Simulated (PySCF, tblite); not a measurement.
# C₇H₁₁BrO₂: geometry, infrared bands and NMR shifts

Aim: predict the infrared bands and NMR shifts of C₇H₁₁BrO₂ (`CO[C@@]1(C)C[C@]1(C)C(=O)Br`).

Programs: tblite 0.8.0 and PySCF 2.14.0, with density-fitted response routines of our own. Each step states its level of theory. These are calculated values for one molecule in the gas phase, unless marked as measured. Atoms are numbered from 0 throughout.

## (1) Starting geometry

21 atoms, charge 0, multiplicity 1; geometry from: force field or distance geometry start.

Bonds of the start (Å): C0–O1 1.42, O1–C2 1.45, C2–C3 1.49, C2–C4 1.52, C4–C5 1.53, C5–C6 1.51, C5–C7 1.48, C7–O8 1.23, C7–Br9 1.92, C5–C2 1.55, C0–H10 1.10, C0–H11 1.09, C0–H12 1.08, C3–H13 1.10, C3–H14 1.08, C3–H15 1.11, C4–H16 1.09, C4–H17 1.08, C6–H18 1.10, C6–H19 1.09, C6–H20 1.09.

## (2) Geometry optimisation with GFN2-xTB

Job settings and geometry (Å):

```
{"job": {"kind": "relax", "xc": "GFN2-xTB", "basis": "xTB"}, "charge": 0, "multiplicity": 1}
C      2.189800     0.809300    -0.678600
O      1.379800     0.855600     0.492100
C      0.386300    -0.191100     0.577300
C      0.928900    -1.575700     0.643300
C     -0.778200     0.149900     1.486500
C     -1.005300     0.123900    -0.026600
C     -1.209700     1.464300    -0.701700
C     -1.747600    -1.007800    -0.625400
O     -1.317700    -1.654800    -1.577300
Br    -3.488300    -1.467500     0.034100
H      1.560600     0.658900    -1.569400
H      2.698400     1.765600    -0.769300
H      2.921600     0.017500    -0.588300
H      1.739300    -1.630000     1.389500
H      1.332100    -1.882900    -0.314600
H      0.167200    -2.314200     0.957500
H     -0.749300     1.113800     1.990100
H     -1.198100    -0.642200     2.094100
H     -0.680500     2.278600    -0.187700
H     -2.270200     1.718300    -0.697400
H     -0.867900     1.427300    -1.731600
```

Started as:

```
OMP_NUM_THREADS=1 python probes_run.py task.json out
```

This one command runs all jobs of the session in turn.

The program printed:

```text
step      E/eV     max force
  0    -892.01353    3.479
  1    -892.09128    4.265
  2    -892.19377    0.893
  3    -892.21353    0.584
  4    -892.23944    0.314
  5    -892.24775    0.310
  6    -892.25992    0.292
  7    -892.26698    0.249
  8    -892.27243    0.172
  9    -892.27576    0.131
 10    -892.27849    0.156
 11    -892.28058    0.106
 12    -892.28258    0.113
 13    -892.28484    0.117
 14    -892.28718    0.134
 15    -892.28895    0.110
 16    -892.29012    0.070
 17    -892.29100    0.061
 18    -892.29180    0.066
 19    -892.29254    0.063
 20    -892.29323    0.057
 21    -892.29391    0.058
 22    -892.29465    0.071
 23    -892.29544    0.064
 24    -892.29625    0.059
 25    -892.29709    0.063
 26    -892.29810    0.082
 27    -892.29942    0.111
 28    -892.30116    0.113
 29    -892.30317    0.116
 30    -892.30502    0.078
 31    -892.30632    0.081
 32    -892.30723    0.077
 33    -892.30811    0.078
 34    -892.30904    0.070
 35    -892.30997    0.080
 36    -892.31093    0.086
 37    -892.31219    0.098
 38    -892.31404    0.143
 39    -892.31637    0.147
 40    -892.31773    0.190
 41    -892.31950    0.089
 42    -892.32033    0.072
 43    -892.32167    0.068
 44    -892.32255    0.071
 45    -892.32398    0.074
 46    -892.32500    0.073
 47    -892.32623    0.083
 48    -892.32772    0.089
 49    -892.32968    0.117
 50    -892.33175    0.119
 51    -892.33248    0.309
 52    -892.33588    0.121
 53    -892.33896    0.135
 54    -892.34699    0.155
 55    -892.35087    0.158
 56    -892.35612    0.180
 57    -892.35838    0.429
 58    -892.36535    0.241
 59    -892.36939    0.181
 60    -892.37724    0.161
 61    -892.37962    0.149
 62    -892.38303    0.100
 63    -892.38470    0.103
 64    -892.38632    0.106
 65    -892.38791    0.092
 66    -892.38925    0.108
 67    -892.39026    0.064
 68    -892.39120    0.079
 69    -892.39210    0.100
 70    -892.39298    0.098
 71    -892.39362    0.071
 72    -892.39402    0.043
 73    -892.39432    0.037
 74    -892.39461    0.042
 75    -892.39497    0.044
 76    -892.39536    0.037
 77    -892.39574    0.039
 78    -892.39608    0.035
 79    -892.39646    0.050
 80    -892.39689    0.055
 81    -892.39730    0.047
 82    -892.39762    0.036
 83    -892.39788    0.034
 84    -892.39819    0.040
 85    -892.39856    0.049
 86    -892.39892    0.102
 87    -892.39922    0.034
 88    -892.39948    0.037
 89    -892.39962    0.031
 90    -892.39975    0.030
 91    -892.39984    0.024
 92    -892.39991    0.018
 93    -892.39995    0.015
 94    -892.39999    0.015
 95    -892.40002    0.014
 96    -892.40007    0.014
 97    -892.40013    0.018
 98    -892.40018    0.016
 99    -892.40021    0.011
100    -892.40024    0.010
101    -892.40027    0.010
102    -892.40031    0.012
103    -892.40034    0.011
104    -892.40037    0.011
105    -892.40039    0.011
106    -892.40043    0.012
107    -892.40046    0.010
108    -892.40048    0.010
109    -892.40050    0.009
```

Hardware: 1 thread of Arm Neoverse V1, shared host.

Relaxation path: (not every step is listed)

| step | energy from step 0 (eV) | largest force (eV/Å) |
| --- | --- | --- |
| 0 | 0.0000 | 3.4786 |
| 1 | -0.0778 | 4.2654 |
| 2 | -0.1802 | 0.8928 |
| 3 | -0.2000 | 0.5836 |
| 4 | -0.2259 | 0.3139 |
| 5 | -0.2342 | 0.3104 |
| 6 | -0.2464 | 0.2916 |
| 7 | -0.2535 | 0.2488 |
| 8 | -0.2589 | 0.1716 |
| 17 | -0.2775 | 0.0609 |
| 26 | -0.2846 | 0.0816 |
| 35 | -0.2964 | 0.0804 |
| 44 | -0.3090 | 0.0708 |
| 53 | -0.3254 | 0.1352 |
| 62 | -0.3695 | 0.1002 |
| 71 | -0.3801 | 0.0706 |
| 80 | -0.3834 | 0.0547 |
| 89 | -0.3861 | 0.0314 |
| 98 | -0.3867 | 0.0160 |
| 104 | -0.3868 | 0.0107 |
| 105 | -0.3869 | 0.0107 |
| 106 | -0.3869 | 0.0124 |
| 107 | -0.3869 | 0.0103 |
| 108 | -0.3870 | 0.0103 |
| 109 | -0.3870 | 0.0091 |

Distances of close pairs at the start and the end, largest changes first:

| bond | before (Å) | after (Å) | change (Å) |
| --- | --- | --- | --- |
| C7–Br9 | 1.917 | 1.999 | +0.082 |
| O1–C2 | 1.446 | 1.386 | -0.059 |
| C7–O8 | 1.229 | 1.185 | -0.043 |
| C2–C4 | 1.516 | 1.489 | -0.028 |
| C5–C7 | 1.480 | 1.456 | -0.024 |
| C2–C3 | 1.489 | 1.512 | +0.024 |
| C3–H15 | 1.106 | 1.085 | -0.022 |
| C4–C5 | 1.530 | 1.510 | -0.020 |

The end geometry stands in the next job.

## (3) Vibrational analysis with GFN2-xTB

Job settings and geometry (Å):

```
{"job": {"kind": "ir", "xc": "GFN2-xTB", "basis": "xTB"}, "charge": 0, "multiplicity": 1}
C      2.173687     0.740420    -0.571880
O      1.287895     0.853640     0.526130
C      0.337566    -0.148160     0.647284
C      0.878083    -1.560407     0.662584
C     -0.855894     0.223302     1.455592
C     -1.032457     0.156644    -0.042349
C     -1.149526     1.473132    -0.793147
C     -1.744111    -0.909540    -0.732377
O     -1.921334    -1.039871    -1.897004
Br    -2.552903    -2.315200     0.436473
H      1.631931     0.584321    -1.508902
H      2.711369     1.685492    -0.616496
H      2.890456    -0.072687    -0.428498
H      1.762267    -1.585925     1.298399
H      1.156727    -1.890932    -0.337156
H      0.149474    -2.253805     1.068245
H     -0.870949     1.214708     1.882200
H     -1.316464    -0.533198     2.071334
H     -0.394516     2.167015    -0.433867
H     -2.133887     1.908757    -0.628025
H     -1.016335     1.319237    -1.862078
```

The program printed:

```text
mode    cm-1     km/mol
  1      45.6      0.44
  2      86.8      3.61
  3     125.2      0.43
  4     133.4      3.36
  5     168.3      0.37
  6     184.1      0.05
  7     202.3      0.51
  8     218.0      2.28
  9     270.7      7.11
 10     278.8      4.04
 11     305.8      3.58
 12     345.0      2.98
 13     376.4      3.69
 14     440.8      5.78
 15     454.7      3.04
 16     523.2      1.65
 17     576.5     65.52
 18     609.7     21.92
 19     717.0     17.70
 20     795.5     43.12
 21     848.3    289.35
 22     906.2      9.46
 23     934.0     11.92
 24     974.8     46.00
 25    1009.0     30.69
 26    1054.8     20.26
 27    1064.9     43.63
 28    1074.3     36.69
 29    1084.2     10.02
 30    1125.5      6.53
 31    1147.3      5.31
 32    1213.7     16.20
 33    1236.7     78.35
 34    1250.9    129.91
 35    1364.3     56.25
 36    1400.6      4.55
 37    1403.7      6.20
 38    1405.7     13.97
 39    1443.4     26.75
 40    1466.6      1.85
 41    1472.0      4.46
 42    1481.0     10.25
 43    1487.1      4.11
 44    1488.7      7.15
 45    1493.0     10.31
 46    1813.5    489.49
 47    2946.0     32.30
 48    2958.8     28.35
 49    3016.1     13.62
 50    3019.1     18.59
 51    3024.2     15.29
 52    3030.2     12.75
 53    3036.4      9.41
 54    3051.7      5.14
 55    3075.8     11.49
 56    3095.7      7.39
 57    3114.7     12.01
```

Hardware: 1 thread of Arm Neoverse V1, shared host.

The strongest bands and the atoms that carry them (share of the mass-weighted mode):

| cm⁻¹ | km/mol | atoms |
| --- | --- | --- |
| 576 | 65.5 | C2 32 %, C7 19 %, O8 12 % |
| 848 | 289.4 | C4 21 %, C7 20 %, C5 11 % |
| 975 | 46.0 | H15 23 % |
| 1065 | 43.6 | O1 20 %, C0 15 %, H13 12 %, H14 11 % |
| 1237 | 78.3 | C2 43 %, O1 14 %, C5 12 % |
| 1251 | 129.9 | C5 42 %, C2 23 % |
| 1364 | 56.2 | C2 23 %, H16 23 %, H17 20 %, C5 19 % |
| 1814 | 489.5 | C7 60 %, O8 39 % |

## (4) Shielding tensors: PBE0/pcSseg-1

Settings changed since step 3:

```diff
@@ -1,2 +1,2 @@
-{"job": {"kind": "ir", "xc": "GFN2-xTB", "basis": "xTB"}, "charge": 0, "multiplicity": 1}
+{"job": {"kind": "nmr", "xc": "PBE0", "basis": "pcSseg-1"}, "charge": 0, "multiplicity": 1}
 C      2.173687     0.740420    -0.571880
```

Method: GIAO PBE0/pcSseg-1 NMR shielding, non-relativistic, gas phase.

The program printed:

```text
coarse grid: 81144 points
cycle   1  E = -2996.6460815033  dE =  3.526e-01  |g| = 1.163e+00  |ddm| = 4.258e+00
cycle   2  E = -2995.9875551515  dE =  6.585e-01  |g| = 2.121e+00  |ddm| = 2.461e+00
cycle   3  E = -2996.7934121059  dE = -8.059e-01  |g| = 4.381e-01  |ddm| = 2.103e+00
cycle   4  E = -2996.8269516211  dE = -3.354e-02  |g| = 1.678e-01  |ddm| = 5.235e-01
cycle   5  E = -2996.8319907602  dE = -5.039e-03  |g| = 5.017e-02  |ddm| = 1.979e-01
cycle   6  E = -2996.8324238459  dE = -4.331e-04  |g| = 1.474e-02  |ddm| = 6.476e-02
cycle   7  E = -2996.8324745323  dE = -5.069e-05  |g| = 2.961e-03  |ddm| = 1.742e-02
cycle   8  E = -2996.8324762901  dE = -1.758e-06  |g| = 1.291e-03  |ddm| = 4.189e-03
final grid: 173040 points
cycle   9  E = -2996.8324998085  dE =  4.289e-07  |g| = 2.054e-03  |ddm| = 4.605e-03
cycle  10  E = -2996.8324978994  dE =  1.909e-06  |g| = 3.555e-03  |ddm| = 5.925e-03
cycle  11  E = -2996.8325007564  dE = -2.857e-06  |g| = 4.844e-04  |ddm| = 3.921e-03
cycle  12  E = -2996.8325008014  dE = -4.503e-08  |g| = 6.409e-05  |ddm| = 3.968e-04
cycle  13  E = -2996.8325008023  dE = -8.968e-10  |g| = 1.055e-05  |ddm| = 6.402e-05
converged SCF energy = -2996.8325008023

GIAO shielding tensors (ppm)
atom      isotropic    diamagn.    paramagn.     s11        s22        s33       span
  0 C      130.395     246.439    -116.044     98.515    109.682    182.987     84.472
  1 O      273.025     396.839    -123.815    216.156    272.864    330.053    113.897
  2 C      112.303     246.655    -134.352     76.560     97.965    162.385     85.825
  3 C      168.644     247.452     -78.807    155.102    165.081    185.750     30.649
  4 C      150.628     253.798    -103.170    129.619    147.140    175.124     45.505
  5 C      141.956     260.255    -118.299     98.543    124.625    202.699    104.155
  6 C      168.440     244.329     -75.888    149.586    164.757    190.978     41.392
  7 C       -7.865     245.753    -253.618   -108.453     16.456     68.401    176.853
  8 O     -282.183     397.805    -679.989   -659.090   -373.241    185.780    844.870
  9 Br    1616.063    3124.391   -1508.328    698.507   1385.427   2764.255   2065.748
 10 H       28.702      31.861      -3.159     24.215     27.520     34.372     10.157
 11 H       28.014      28.991      -0.977     23.986     24.860     35.197     11.210
 12 H       28.008      29.708      -1.700     23.670     25.911     34.443     10.773
 13 H       30.011      29.154       0.857     25.617     27.233     37.183     11.566
 14 H       29.898      30.770      -0.872     26.877     27.440     35.377      8.500
 15 H       29.441      29.819      -0.379     22.484     30.413     35.425     12.941
 16 H       30.530      32.605      -2.075     25.179     28.625     37.787     12.608
 17 H       29.439      32.648      -3.209     23.832     28.474     36.011     12.178
 18 H       30.393      31.384      -0.991     24.739     30.811     35.631     10.892
 19 H       30.130      28.485       1.645     24.948     27.841     37.601     12.653
 20 H       29.689      30.684      -0.995     25.552     27.112     36.404     10.851
```

Run time: 74 s. Hardware: 1 thread of Arm Neoverse V1, shared host; peak memory 1.2 GiB.

Shifts follow as δ = σ(reference) − σ, with reference shieldings (ppm) from runs at the same level and on the same kind of geometry: ¹H TMS 31.72, ¹³C TMS 186.9, ¹⁷O H2O 336.1, ⁷⁹Br HBr 2622. The references are single molecules in the gas phase, so shifts against H2O, NH3, PH3, H3PO4 or CFCl3 are not on the usual liquid scales and can be off by tens of ppm. Atoms listed in one row are averaged.

| atoms | environment | σ (ppm) | δ (ppm) | δ scaled to CDCl3 |
| --- | --- | --- | --- | --- |
| C7 | carbonyl carbon | -7.9 | 194.8 | 173.4 |
| C2 | three-membered-ring carbon | 112.3 | 74.6 | 70.9 |
| C0 | methyl carbon bonded to O | 130.4 | 56.5 | 53.3 |
| C5 | three-membered-ring carbon | 142.0 | 45.0 | 42.0 |
| C4 | three-membered-ring carbon | 150.6 | 36.3 | 33.5 |
| C6 | methyl carbon | 168.4 | 18.5 | 16.1 |
| C3 | methyl carbon | 168.6 | 18.3 | 15.9 |
| H10, H11, H12 | hydrogen on a methyl carbon bonded to O | 28.24 | 3.48 | 3.38 |
| H17 | hydrogen on a three-membered-ring carbon | 29.44 | 2.28 | 2.25 |
| H13, H14, H15 | hydrogen on a methyl carbon | 29.78 | 1.93 | 1.93 |
| H18, H19, H20 | hydrogen on a methyl carbon | 30.07 | 1.65 | 1.66 |
| H16 | hydrogen on a three-membered-ring carbon | 30.53 | 1.19 | 1.22 |
| O8 | carbonyl oxygen | -282.2 | 618.3 | – |
| O1 | ether oxygen | 273.0 | 63.1 | – |
| Br9 | bromine bonded to C | 1616 | 1006 | – |

The scaled column applies a straight-line fit of computed shieldings to shifts measured in CDCl3, with any fitted terms for Cl, Br or S neighbours (root-mean-square error 0.16 ppm for H, 1.9 ppm for C).

The run also stored atomic charges by several schemes (e):

| atoms | Mulliken | IAO | Hirshfeld | ESP fit |
| --- | --- | --- | --- | --- |
| C0 | -0.04 | -0.21 | -0.03 | -0.12 |
| O1 | -0.48 | -0.37 | -0.11 | -0.40 |
| C2 | -0.02 | 0.24 | 0.09 | 0.56 |
| C3 | -0.18 | -0.45 | -0.13 | -0.50 |
| C4 | 0.02 | -0.29 | -0.09 | -0.63 |
| C5 | -0.50 | -0.07 | -0.01 | 0.29 |
| C6 | -0.12 | -0.41 | -0.12 | -0.41 |
| C7 | 0.38 | 0.34 | 0.18 | 0.23 |
| O8 | -0.29 | -0.34 | -0.19 | -0.32 |
| Br9 | -0.22 | -0.13 | -0.07 | -0.15 |

Mayer bond orders: C0–O1 0.90, O1–C2 0.98, C2–C3 1.04, C2–C4 0.94, C4–C5 0.89, C5–C6 1.04, C5–C7 0.92, C7–O8 2.07, C7–Br9 0.91, C5–C2 0.79.

Ring of atoms C2, C4, C5: NICS(0) -39.6, NICS(1) -8.0, NICS(1)zz -20.0 ppm (means of both faces).

The two faces differ (NICS(1)zz -24.4 and -15.7 ppm).

In rings of three or four atoms NICS is ruled by the nearby σ bonds, so it says little on aromaticity.

## (5) Outcome

| quantity | value |
| --- | --- |
| strongest single infrared mode (GFN2-xTB) | 1814 cm⁻¹, 489 km/mol |
| zero-point energy (GFN2-xTB) | 104.2 kcal/mol |
| ¹³C shifts against TMS (PBE0/pcSseg-1) | 194.8, 74.6, 56.5, 45.0, 36.3, 18.5, 18.3 ppm |
| ¹H shifts against TMS (PBE0/pcSseg-1, means over atoms taken as alike) | 3.48, 2.28, 1.93, 1.65, 1.19 ppm |
| ¹⁷O shifts against H2O (PBE0/pcSseg-1) | 618.3, 63.1 ppm |
| ⁷⁹Br shifts against HBr (PBE0/pcSseg-1) | 1006 ppm |

What this shows: Over 109 steps the energy fell by 0.387 eV; of the close pairs, C7–Br9 changed most, 1.917 to 1.999 Å. No mode is imaginary among the 57: a minimum at this level. The strongest single mode, at 1814 cm⁻¹, moves mainly C7 and O8. Unscaled tight-binding wavenumbers are off by several per cent, some by more. Its intensities can rank the bands wrongly. C7 stands next to heavy halogen, whose spin-orbit shielding this run leaves out, so the computed shift lies too far downfield, most of all for carbon beside Br or I. The most deshielded hydrogen is H10, H11, H12 (mean) (hydrogen on a methyl carbon bonded to O), at 3.48 ppm: its carbon carries O, which withdraws density. At PBE0/pcSseg-1: Shielding is most anisotropic at Br9 (span 2066 ppm, paramagnetic term -1508 ppm). Spin-orbit coupling is left out, which matters for shieldings and couplings at and beside the heavy atoms.
